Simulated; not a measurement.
This script drives the program, Python API.

`bde.py`:
```python
"""Cost of removing each kind of hydrogen from CH7AlBN, fragments frozen."""

import dft as az
from ase import Atoms


def single_point(molecule, charge=0, unpaired=0):
    calc = (
        molecule.calculation()
        .basis(gaussian="def2-TZVPP")
        .functional("r2scan0")
    )
    if charge:
        calc = calc.charge(charge)
    if unpaired:
        calc = calc.spin("collinear", total=unpaired)
    return calc.run(threads=1, pin="off").report["free_energy_ev"]

def without(molecule, index):
    rest = az.Crystal.molecule()
    for i, site in enumerate(molecule.cartesian_sites):
        if i != index:
            rest = rest.atom(site.symbol, site.position_ang)
    return rest


def main() -> None:
    atoms = Atoms(["B", "Al", "C", "N", "H", "H", "H", "H", "H", "H", "H"], positions=[
        (-1.1437, 1.544, -0.2944),
        (0.136, 0.0176, -0.152),
        (0.3888, -0.8574, 1.5981),
        (0.9147, -0.7724, -1.7395),
        (-1.4384, 2.042, -1.3827),
        (-1.7064, 2.0397, 0.6628),
        (-0.1768, -1.7712, 1.6759),
        (1.5294, -1.1161, 1.7143),
        (0.1376, -0.1425, 2.4656),
        (0.0268, -0.9903, -2.3299),
        (1.3974, -0.0505, -2.1976),
    ])
    molecule = az.Crystal.molecule_from_ase(atoms)

    whole = single_point(molecule, 0)
    hydrogen = single_point(az.Crystal.molecule().atom("H", (0, 0, 0)), 0, 1)
    print(f"E(molecule) = {whole:.5f} eV, E(H) = {hydrogen:.5f} eV")
    for index in [5, 8, 10]:
        radical = single_point(without(molecule, index), 0, 1)
        print(f"H{index}: homolysis {(radical + hydrogen - whole):.3f} eV")


if __name__ == "__main__":
    main()
```

It is started by `python bde.py`. Estimate its wall time and peak memory on 1 thread of Arm Neoverse V2 (shared host).

It took about 2.6 min, with a peak of 0.87 GiB, for 5 runs of the engine.

```console
$ python bde.py
E(molecule) = -9911.29757 eV, E(H) = -13.60215 eV
H5: homolysis 4.382 eV
H8: homolysis 4.757 eV
H10: homolysis 4.554 eV
```

Total energies depend on the basis set; only differences at equal settings carry meaning. The geometry is a force-field or estimated start, not a minimum of this method, and the basis set is short of its limit. All parts are taken at fixed geometry, without zero-point energy.
